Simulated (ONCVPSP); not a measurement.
**Pseudopotential generation for Mg: ONCV, PBE**

Do these settings give a usable potential? It is generated, then checked for transferability, scattering, ghosts and hardness.

The numbers are computed with ONCVPSP 4.0.1.1 (patched build) (PBE, scalar-relativistic, spin-unpolarised reference atom).

## Step 1: Starting point

Typed settings, in words:

```
element                 : magnesium (Mg, Z = 12)
type                    : optimised norm-conserving Vanderbilt (ONCV)
frozen core             : [He]
valence charge          : 10
reference configuration : 2s2 2p6 3s2
partial waves           : 2s+3s: rc 1.05 bohr, ncon 3, nbas 7, qcut 8.9 1/bohr, 2 projectors; 2p: rc 0.60 bohr, ncon 4, nbas 8, qcut 11.7 1/bohr, 2 projectors, debl 0.8 Ha; d scattering state at 0.11 Ha: rc 0.80 bohr, ncon 5, nbas 9, qcut 11.2 1/bohr, 2 projectors, debl 0.7 Ha
local potential         : polynomial inside 0.55 bohr (lpopt 2, dvloc0 1 Ha)
core correction         : Teter function, fcfact 3.25, rcfact 1.65
```

The nodes and maxima of the atom's own shells, from an earlier all-electron run, set the scale for the radii.

All-electron outer shells of the reference configuration (PBE, scalar-relativistic, ld1.x):

```tsv
shell	level (eV)	outermost node (bohr)	outermost maximum (bohr)
1s	-1259.65	–	0.09
2s	-79.85	0.18	0.54
2p	-46.61	–	0.48
3s	-4.70	0.90	2.56
3p	-1.33	0.96	3.46
```

## Step 2: Generating the potential

Mg.dat reads:

```
# ATOM AND REFERENCE CONFIGURATION
# atsym  z   nc   nv     iexc    psfile
  Mg 12.00    1    3        4      upf
#
#   n    l    f
    1    0    2.00
    2    0    2.00
    2    1    6.00
    3    0    2.00
#
# PSEUDOPOTENTIAL AND OPTIMIZATION
# lmax
    2
#
#   l,   rc,      ep,       ncon, nbas, qcut
    0    1.05    0.00    3    7    8.90
    1    0.60    0.00    4    8   11.70
    2    0.80    0.11    5    9   11.20
#
# LOCAL POTENTIAL
# lloc, lpopt,  rc(5),   dvloc0
    4    2    0.55    1.00
#
# VANDERBILT-KLEINMAN-BYLANDER PROJECTORs
# l, nproj, debl
    0    2    0.40
    1    2    0.80
    2    2    0.70
#
# MODEL CORE CHARGE
# icmod, fcfact, rcfact
    3    3.25    1.65
#
# LOG DERIVATIVE ANALYSIS
# epsh1, epsh2, depsh
   -4.00    5.00    0.02
#
# OUTPUT GRID
# rlmax, drl
    6.00    0.01
#
# TEST CONFIGURATIONS
# ncnf
    4
# nvcnf
#   n    l    f
    3
    2    0    2.00
    2    1    6.00
    3    0    1.00
#
    3
    2    0    2.00
    2    1    6.00
    3    0    0.00
#
    3
    2    0    2.00
    2    1    6.00
    3    0    1.50
#
    4
    2    0    2.00
    2    1    6.00
    3    0    0.00
    3    1    2.00
#
```

The run is started by

```console
$ oncvpsp.x < Mg.dat > Mg.out
```

What the program wrote to Mg.out (without the consistency checks and plot data):

```text
ONCVPSP  (Optimized Norm-Conservinng Vanderbilt PSeudopotential)
scalar-relativistic version 4.0.1.1, modified

#   n    l    f        energy (Ha)
    1    0    2.00    -4.6291303E+01
    2    0    2.00    -2.9342667E+00
    2    1    6.00    -1.7130252E+00
    3    0    2.00    -1.7292380E-01

Reference configufation results
  iterations    25
  all-electron total energy (Ha)   -2.00279817D+02

Begin loop to  construct optimized pseudo wave functions
and semi-local pseudopoentials for all angular momenta

Calculating optimized projector #   1

 for l=   0

    Fraction of norm inside rc  0.876683
    Optimizing pswf for qcut=   8.89 a_B^-1,  ecut=  39.53 Ha
    Residual kinetic energy error=  6.88D-06 Ha

    Energy error per electron        Cutoff
         Ha          eV             Ha
         0.01000     0.27211       15.44
         0.00100     0.02721       20.52
         0.00010     0.00272       24.74
         0.00001     0.00027       34.77

Calculating optimized projector #   2

 for l=   0

    Fraction of norm inside rc  0.023172
    Optimizing pswf for qcut=   8.89 a_B^-1,  ecut=  39.53 Ha
    Residual kinetic energy error=  5.38D-06 Ha

    Energy error per electron        Cutoff
         Ha          eV             Ha
         0.01000     0.27211        9.38
         0.00100     0.02721       14.61
         0.00010     0.00272       19.26
         0.00001     0.00027       34.73

WARNING wellstate: negative energy specified for n= 3 l=  1
WARNING scattering state with energy  0.25000000
WARNING will be used for the first projector

   Wellstate for l =  1  n =  3
     eigenvalue =   0.2500
     asymptotic potential =   0.7500
     half-point radius =  3.4686

Calculating optimized projector #   1

 for l=   1

    Fraction of norm inside rc  0.481147
    Optimizing pswf for qcut=  11.70 a_B^-1,  ecut=  68.46 Ha
    Residual kinetic energy error=  7.72D-02 Ha

    Energy error per electron        Cutoff
         Ha          eV             Ha
         0.01000     0.27211      288.55
         0.00100     0.02721      548.16
         0.00010     0.00272      641.44
         0.00001     0.00027      988.69

Calculating optimized projector #   2

 for l=   1

    Fraction of norm inside rc  0.036390
    Optimizing pswf for qcut=  11.70 a_B^-1,  ecut=  68.46 Ha
    Residual kinetic energy error=  8.03D-03 Ha

    Energy error per electron        Cutoff
         Ha          eV             Ha
         0.01000     0.27211       65.58
         0.00100     0.02721      151.07
         0.00010     0.00272      681.74
         0.00001     0.00027      794.01

   Wellstate for l =  2  n =  3
     eigenvalue =   0.1100
     asymptotic potential =   0.6100
     half-point radius = 12.6133

   Wellstate for l =  2  n =  4
     eigenvalue =   0.8100
     asymptotic potential =   1.3100
     half-point radius =  5.7279

Calculating optimized projector #   1

 for l=   2

    Fraction of norm inside rc  0.000227
    Optimizing pswf for qcut=  11.19 a_B^-1,  ecut=  62.55 Ha
    Residual kinetic energy error=  9.06D-07 Ha

    Energy error per electron        Cutoff
         Ha          eV             Ha
         0.01000     0.27211        1.03
         0.00100     0.02721        4.80
         0.00010     0.00272       16.67
         0.00001     0.00027       37.56

Calculating optimized projector #   2

 for l=   2

    Fraction of norm inside rc  0.004496
    Optimizing pswf for qcut=  11.19 a_B^-1,  ecut=  62.55 Ha
    Residual kinetic energy error=  1.89D-05 Ha

    Energy error per electron        Cutoff
         Ha          eV             Ha
         0.01000     0.27211        8.04
         0.00100     0.02721       23.99
         0.00010     0.00272       46.44
         0.00001     0.00027       68.45

Construct Vanderbilt / Kleinmman-Bylander projectors

B matrix Hermiticity error, ll=   0
   1   2    1.5591E-04

  Orthonormal projector coefficients  6.6025E+00  1.5248E+00

B matrix Hermiticity error, ll=   1
   1   2    1.5034E-04

  Orthonormal projector coefficients -2.2841E+02 -1.3895E+01

B matrix Hermiticity error, ll=   2
   1   2    1.7441E-07

  Orthonormal projector coefficients -3.0916E+02 -2.6418E+00

Model core correction analysis
  based on d2Exc/dn_idn_j

d2excae - all-electron derivatives

   -6.949169D-02   -6.204723D-02   -2.745356D-03
   -6.204847D-02   -6.473495D-02   -3.115127D-03
   -2.744662D-03   -3.114430D-03   -3.726933D-02

d2excps - pseudofunction derivatives with no core correction

   -7.046172D-02   -6.539970D-02   -2.877219D-03
   -6.540140D-02   -6.708863D-02   -3.237668D-03
   -2.876424D-03   -3.236982D-03   -3.727762D-02

rms 2nd derivative error    1.795884E-03

rmatch, rhocmatch    0.2188   78.5008

Teter function model core charge with specified parameters

d2excps - pseudofunction derivatives with core correction

   -6.421763D-02   -6.344767D-02   -2.543009D-03
   -6.344764D-02   -6.588468D-02   -3.126256D-03
   -2.542264D-03   -3.125573D-03   -3.725988D-02

rms 2nd derivative error    1.918874E-03

Pseudoatom total energy  -63.508496

Diagnostic tests using Vanderbilt-Kleinman-Bylander pseudopotentials
  1 or more projectors used as specified by nproj input data

   l    rcore       rmatch      e in        delta e   norm test  slope test

   0   1.0552760   1.0873165  -2.9342667   0.0000220   1.0001344   1.0001438
   0   1.0552760   1.0873165  -0.1729238   0.0000041   1.0000570   1.0000437

   1   0.6013896   0.6196491  -1.7130252  -0.0000772   1.0001251   1.0001924
   1   0.6013896   0.6196491   0.2500000  -0.0000225   1.0003123   1.0003123

   2   0.8014178   0.8257505   0.1100000   0.0000400   1.0001109   1.0001109
   2   0.8014178   0.8257505   0.8100000   0.0000533   1.0001252   1.0001252

 Testing for bound ghosts
   n   l    E NL Schr. Eq   E Basis Diag.   E Cutoff

   1   0       -2.934245       -2.934137    169.61
   2   0       -0.172920        0.260157    169.61

   2   1       -1.713102       -1.635527    833.52

 Testing for highly-localized positive-energy ghosts
       l    <radius>/rc     E Basis Diag.   E Cutoff

       1        0.260488      380.993485    833.52  WARNING - GHOST(+)

       2        0.608917      154.397484    684.40  WARNING - GHOST(+)

       2        0.855405      282.248962    684.40  WARNING - GHOST(+)

Test configuration 0

   n   l     f        eae           eps        diff
   1   0  2.0000  -46.29130288
   2   0  2.0000   -2.93426666   -2.93424470    2.20D-05
   2   1  6.0000   -1.71302518   -1.71310237   -7.72D-05
   3   0  2.0000   -0.17292380   -0.17291972    4.08D-06

    Total energies and differences
      AE_ref= -2.00279817D+02  AE_tst= -2.00279817D+02  dif=  0.00D+00
      PS_ref= -6.35084959D+01  PS_tst= -6.35084959D+01  dif= -9.24D-14
      PSP excitation error=  9.24D-14

Test configuration 1

   n   l     f        eae           eps        diff
   1   0  2.0000  -46.63013699
   2   0  2.0000   -3.26756754   -3.26780345   -2.36D-04
   2   1  6.0000   -2.04605563   -2.04628604   -2.30D-04
   3   0  1.0000   -0.41813532   -0.41813899   -3.67D-06

    Total energies and differences
      AE_ref= -2.00279817D+02  AE_tst= -1.99987287D+02  dif=  2.93D-01
      PS_ref= -6.35084959D+01  PS_tst= -6.32159611D+01  dif=  2.93D-01
      PSP excitation error= -5.08D-06

Test configuration 2

   n   l     f        eae           eps        diff
   1   0  2.0000  -47.04686345
   2   0  2.0000   -3.67376858   -3.67451862   -7.50D-04
   2   1  6.0000   -2.45137639   -2.45198505   -6.09D-04

    Total energies and differences
      AE_ref= -2.00279817D+02  AE_tst= -1.99435128D+02  dif=  8.45D-01
      PS_ref= -6.35084959D+01  PS_tst= -6.26637747D+01  dif=  8.45D-01
      PSP excitation error= -3.27D-05

Test configuration 3

   n   l     f        eae           eps        diff
   1   0  2.0000  -46.45005748
   2   0  2.0000   -3.09087706   -3.09095387   -7.68D-05
   2   1  6.0000   -1.86953323   -1.86966729   -1.34D-04
   3   0  1.5000   -0.29104377   -0.29104119    2.58D-06

    Total energies and differences
      AE_ref= -2.00279817D+02  AE_tst= -2.00164272D+02  dif=  1.16D-01
      PS_ref= -6.35084959D+01  PS_tst= -6.33929505D+01  dif=  1.16D-01
      PSP excitation error= -1.04D-06

Test configuration 4

   n   l     f        eae           eps        diff
   1   0  2.0000  -46.43869916
   2   0  2.0000   -3.07869091   -3.07905408   -3.63D-04
   2   1  6.0000   -1.85644704   -1.85717544   -7.28D-04
   3   1  2.0000   -0.09782219   -0.09782419   -1.99D-06

    Total energies and differences
      AE_ref= -2.00279817D+02  AE_tst= -2.00015846D+02  dif=  2.64D-01
      PS_ref= -6.35084959D+01  PS_tst= -6.32445297D+01  dif=  2.64D-01
      PSP excitation error=  4.81D-06
```

Wall time 7.1 s (1 thread of Neoverse-N1, shared host).

The projector energies used in the p channel were -1.713, 0.250 Ha; the program set a typed value aside.

All-electron and pseudo partial waves u(r) = r·R(r), from the program's wave files:

| r (bohr) | 2s AE | 2s PS | 2p AE | 2p PS |
| --- | --- | --- | --- | --- |
| 0.053 | -0.5424 | 0.1836 | 0.1103 | 0.0469 |
| 0.105 | -0.4616 | 0.3587 | 0.3224 | 0.1831 |
| 0.158 | -0.1466 | 0.5272 | 0.5509 | 0.3943 |
| 0.210 | 0.2103 | 0.6787 | 0.7477 | 0.6251 |
| 0.262 | 0.5351 | 0.8128 | 0.9041 | 0.8422 |
| 0.315 | 0.8022 | 0.9288 | 1.0201 | 1.0347 |
| 0.368 | 0.9986 | 1.0222 | 1.0961 | 1.1710 |
| 0.420 | 1.1279 | 1.0909 | 1.1374 | 1.2183 |
| 0.473 | 1.2041 | 1.1373 | 1.1516 | 1.1927 |
| 0.525 | 1.2351 | 1.1607 | 1.1442 | 1.1522 |
| 0.578 | 1.2329 | 1.1637 | 1.1205 | 1.1205 |
| 0.630 | 1.2057 | 1.1483 | 1.0856 | 1.0854 |
| 0.683 | 1.1602 | 1.1169 | 1.0417 | 1.0415 |
| 0.735 | 1.1035 | 1.0734 | 0.9932 | 0.9931 |
| 0.788 | 1.0381 | 1.0194 | 0.9404 | 0.9403 |
| 0.840 | 0.9700 | 0.9596 | 0.8871 | 0.8870 |
| 0.893 | 0.8991 | 0.8944 | 0.8324 | 0.8323 |
| 0.945 | 0.8300 | 0.8284 | 0.7793 | 0.7792 |
| 0.998 | 0.7614 | 0.7611 | 0.7265 | 0.7264 |
| 1.050 | 0.6968 | 0.6967 | 0.6765 | 0.6764 |
| 1.102 | 0.6356 | 0.6355 | 0.6285 | 0.6285 |
| 1.155 | 0.5770 | 0.5769 | 0.5820 | 0.5820 |
| 1.208 | 0.5224 | 0.5223 | 0.5381 | 0.5380 |
| 1.260 | 0.4728 | 0.4728 | 0.4975 | 0.4974 |
| 1.313 | 0.4262 | 0.4262 | 0.4586 | 0.4585 |
| 1.365 | 0.3843 | 0.3843 | 0.4229 | 0.4229 |

Densities times 4π (e/bohr³); a dash where the program caps the true core:

| r (bohr) | pseudo valence | true core | model core |
| --- | --- | --- | --- |
| 0.053 | 29.93 | – | 238.2 |
| 0.158 | 60.77 | 316.4 | 137.6 |
| 0.262 | 82.2 | 29.64 | 43.71 |
| 0.368 | 76.89 | 2.827 | 6.062 |
| 0.473 | 50.16 | 0.2824 | 0.1853 |
| 0.578 | 30.9 | 0.02931 | 0.004193 |
| 0.683 | 19.4 | 0.003102 | 0.0006152 |
| 0.788 | 11.92 | 0.0003355 | 0.0002432 |
| 0.893 | 7.221 | 3.71e-05 | 2.787e-06 |
| 0.998 | 4.354 | 4.182e-06 | 2.171e-05 |
| 1.102 | 2.655 | 4.879e-07 | 0 |
| 1.208 | 1.633 | 1e-07 | 0 |
| 1.313 | 1.04 | 0 | 0 |

## Step 3: The configuration tests of the same run

Excitation and ionisation energies from 2s2 2p6 3s2, with the error of the potential.

```csv
valence configuration,charge,ΔE all-electron (eV),error AE − PS (meV)
2s2 2p6 3s1,+1,7.960,-0.1
2s2 2p6 3s0,+2,22.985,-0.9
2s2 2p6 3s1.5,+0.5,3.144,0.0
2s2 2p6 3s0 3p2,0,7.183,+0.1
```

## Step 4: Logarithmic derivatives

Taken from the files of the generation run. The phase is arctan(r·R′/R) of the radial function R, unwrapped, with energies in Ha. A pole is an energy at which the radial function vanishes at the test radius. The pseudo phase is shifted by a multiple of π to meet the all-electron one at the reference energy. Levels narrower than the energy grid can be missing from the poles. The last column is the largest difference on the grid between −0.5 and +0.5 Ha.

```tsv
channel	radius (bohr)	reference (Ha)	poles AE	poles PS	window around the reference with phases within 0.05 rad (Ha)	largest difference near zero (rad)
s	1.07	-0.17	-1.67	-1.67	the whole range	0.000
p	0.61	-1.71	none	none	the whole range	0.000
d	0.81	0.11	none	none	the whole range	0.000
```

Phases (rad) along the scan:

| E (Ha) | s AE | s PS | p AE | p PS |
| --- | --- | --- | --- | --- |
| -3.98 | -0.359 | -0.359 | -0.435 | -0.435 |
| -3.50 | -0.881 | -0.881 | -0.564 | -0.564 |
| -3.02 | -1.196 | -1.196 | -0.682 | -0.682 |
| -2.54 | -1.381 | -1.381 | -0.788 | -0.788 |
| -2.06 | -1.499 | -1.499 | -0.883 | -0.883 |
| -1.58 | -1.585 | -1.585 | -0.967 | -0.967 |
| -1.10 | -1.652 | -1.652 | -1.040 | -1.040 |
| -0.62 | -1.711 | -1.711 | -1.105 | -1.105 |
| -0.14 | -1.766 | -1.766 | -1.162 | -1.162 |
| 0.34 | -1.820 | -1.820 | -1.212 | -1.212 |
| 0.82 | -1.878 | -1.878 | -1.257 | -1.257 |
| 1.30 | -1.944 | -1.944 | -1.298 | -1.298 |
| 1.78 | -2.023 | -2.023 | -1.334 | -1.334 |
| 2.26 | -2.121 | -2.122 | -1.367 | -1.367 |
| 2.74 | -2.252 | -2.252 | -1.398 | -1.398 |
| 3.22 | -2.430 | -2.432 | -1.426 | -1.426 |
| 3.70 | -2.677 | -2.681 | -1.452 | -1.452 |
| 4.18 | -2.999 | -3.006 | -1.476 | -1.476 |
| 4.66 | -3.355 | -3.364 | -1.498 | -1.498 |

## Step 5: Convergence and ghost test

Read off the output, the cutoffs (Ha) at which the residual kinetic energy of the hardest occupied pseudo-wave falls to 1 and 0.1 mHa per electron: 548 Ha and 641 Ha.

The program's own ghost test: no bound ghost flagged; GHOST(+) flagged for p at 10367.4 eV, d at 4201.4 eV, d at 7680.4 eV.

Cutoff (Ha) at which the first wave of each channel reaches a given error (Ha per electron):

| error | s | p | d |
| --- | --- | --- | --- |
| 1.0e-02 | 15.4 | 288.5 | 1.0 |
| 3.2e-03 | 18.3 | 494.8 | 2.1 |
| 1.0e-03 | 20.5 | 548.2 | 4.8 |
| 3.2e-04 | 22.5 | 587.3 | 9.2 |
| 1.0e-04 | 24.7 | 641.4 | 16.7 |
| 3.2e-05 | 26.8 | 788.6 | 26.7 |
| 1.0e-05 | 34.8 | 988.7 | 37.6 |

## Step 6: Results

```
                                                quantity                                      value
  cutoffs for 1 and 0.1 mHa per electron, occupied waves                          548 Ha and 641 Ha
                                            bound ghosts                                 none found
                                          GHOST(+) flags  p at 10367 eV, d at 4201 eV, d at 7680 eV
                            largest test error (AE − PS)                  -0.9 meV, for 2s2 2p6 3s0
largest phase difference near zero energy, channels read                                  0.000 rad
 rms error of d²Exc/dn², without and with the model core                          1.80 and 1.92 mHa
                 projector energies reset by the program                        p: -1.713, 0.250 Ha
```

What this shows: By total energies transferability is very good: the largest error is 0.9 meV on 23.0 eV, for 2s2 2p6 3s0. The potential is very hard: the looser tolerance needs 548 Ha. At the looser tolerance the 2p wave is the slowest; 2s needs 21 Ha. No bound ghost shows below the valence levels. Near zero energy the phases of the channels with partial waves agree within 0.001 rad. The program also flags highly localised states, GHOST(+) (p, d).
